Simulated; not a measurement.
# CH3BS: interaction energy of a dimer with the counterpoise correction from a Python script

The task is the interaction energy of a dimer with the counterpoise correction, for CH3BS. SMILES: B1CS1.

Program: an electronic-structure code through its Python package. Level of theory: Hartree-Fock/cc-pVDZ. These are calculated values, not measurements.

## (1) The system

Bond lengths: B1–C2 1.569 Å, B1–S3 1.901 Å, C2–S3 1.705 Å, B1–H4 1.158 Å, C2–H5 1.124 Å, C2–H6 1.119 Å. Angles: B1–C2–S3 70.9°, B1–C2–H5 113.7°, B1–C2–H6 115.9°, S3–C2–H5 113.8°, S3–C2–H6 114.4°, H5–C2–H6 119.0°, C2–B1–S3 57.9°, C2–B1–H4 134.7°, S3–B1–H4 147.4°, B1–S3–C2 51.2°.

The script holds or builds the structure itself.

## (2) Script

dimer_ch3bs.py reads:

```python
'''Binding of a CH3BS dimer at a trial geometry.'''

from dataclasses import dataclass

import dft as az


@dataclass
class Settings:
    basis: str = 'cc-pVDZ'
    functional: str = 'hf'


settings = Settings()

FIRST = [
    ('B', (-0.6217, -0.7523, -0.0836)),
    ('C', (0.2581, 0.5264, 0.1482)),
    ('S', (1.1093, -0.845, 0.6977)),
    ('H', (-1.3322, -1.1101, -0.9248)),
    ('H', (0.6716, 0.967, -0.7994)),
    ('H', (-0.085, 1.2142, 0.9619)),
]
SECOND = [
    ('B', (-2.8306, 2.871, -0.8545)),
    ('C', (-2.8974, 1.4204, -0.2593)),
    ('S', (-4.4516, 1.8792, -0.7897)),
    ('H', (-2.0671, 3.4499, -1.5044)),
    ('H', (-2.4079, 0.644, -0.9078)),
    ('H', (-2.7924, 1.3436, 0.8525)),
]

def energy(atoms, ghosts=()):
    molecule = az.Crystal.molecule()
    for symbol, xyz in atoms:
        molecule = molecule.atom(symbol, xyz)
    calc = (
        molecule.calculation()
        .basis(gaussian=settings.basis)
        .functional(settings.functional)
    )
    deck = calc.input()
    if ghosts:
        deck = deck.set(az.key.basis.gaussian.ghost_atoms, [{'symbol': s, 'position_ang': list(xyz)} for s, xyz in ghosts])
    return az.Session.from_dict(deck).plan().execute().report['free_energy_ev']


def main() -> None:
    # ghost atoms carry the functions of the partner
    both = energy(FIRST + SECOND)
    alone = energy(FIRST) + energy(SECOND)
    ghosted = energy(FIRST, SECOND) + energy(SECOND, FIRST)
    print(f'dimer {both:.6f} eV')
    print(f'interaction, uncorrected   {23.060548 * (both - alone):8.3f} kcal/mol')
    print(f'interaction, counterpoise  {23.060548 * (both - ghosted):8.3f} kcal/mol')
    print(f'basis-set superposition    {23.060548 * (alone - ghosted):8.3f} kcal/mol')


if __name__ == '__main__':
    main()
```

## (3) The run

Run with:

```sh
$ python dimer_ch3bs.py
```

What it wrote:

```text
dimer -25131.184346 eV
interaction, uncorrected      5.131 kcal/mol
interaction, counterpoise     5.483 kcal/mol
basis-set superposition       0.352 kcal/mol
```

It took 5.5 s on 1 thread of Arm Neoverse V1, shared host; peak memory 0.29 GiB.

## (4) The engine's runs

From the records of these 5 runs:

| run | system | ghost atoms | energy (eV) | SCF cycles | CPU time (s) |
| --- | --- | --- | --- | --- | --- |
| 1 | C2H6B2S2 | not set | -25131.1843 | 13 | 2.2 |
| 2 | CH3BS | not set | -12565.7035 | 11 | 0.37 |
| 3 | CH3BS | not set | -12565.7034 | 11 | 0.38 |
| 4 | CH3BS | a list of 6 | -12565.7116 | 12 | 1 |
| 5 | CH3BS | a list of 6 | -12565.7105 | 12 | 1 |

Totals carry meaning only in balanced differences at one level of theory.

## (5) Summary of results

```
                        quantity           value
 interaction energy, uncorrected  5.131 kcal/mol
interaction energy, counterpoise  5.483 kcal/mol
                   runs compared               5
```

**Reading.** The pair is unbound at this geometry and level. Uncorrected it is 5.131 kcal/mol, with the counterpoise correction 5.483 kcal/mol; the difference, 0.352 kcal/mol, is the superposition error. In this basis both values are repulsive. Notes:
- The dimer is a generated trial pose of unrelaxed monomers, not a minimum, so the figure is no binding energy, and the basis set is small.
- This level lacks the dispersion part of the attraction (electrostatics and induction are there), which can decide the sign where the interaction is weak.
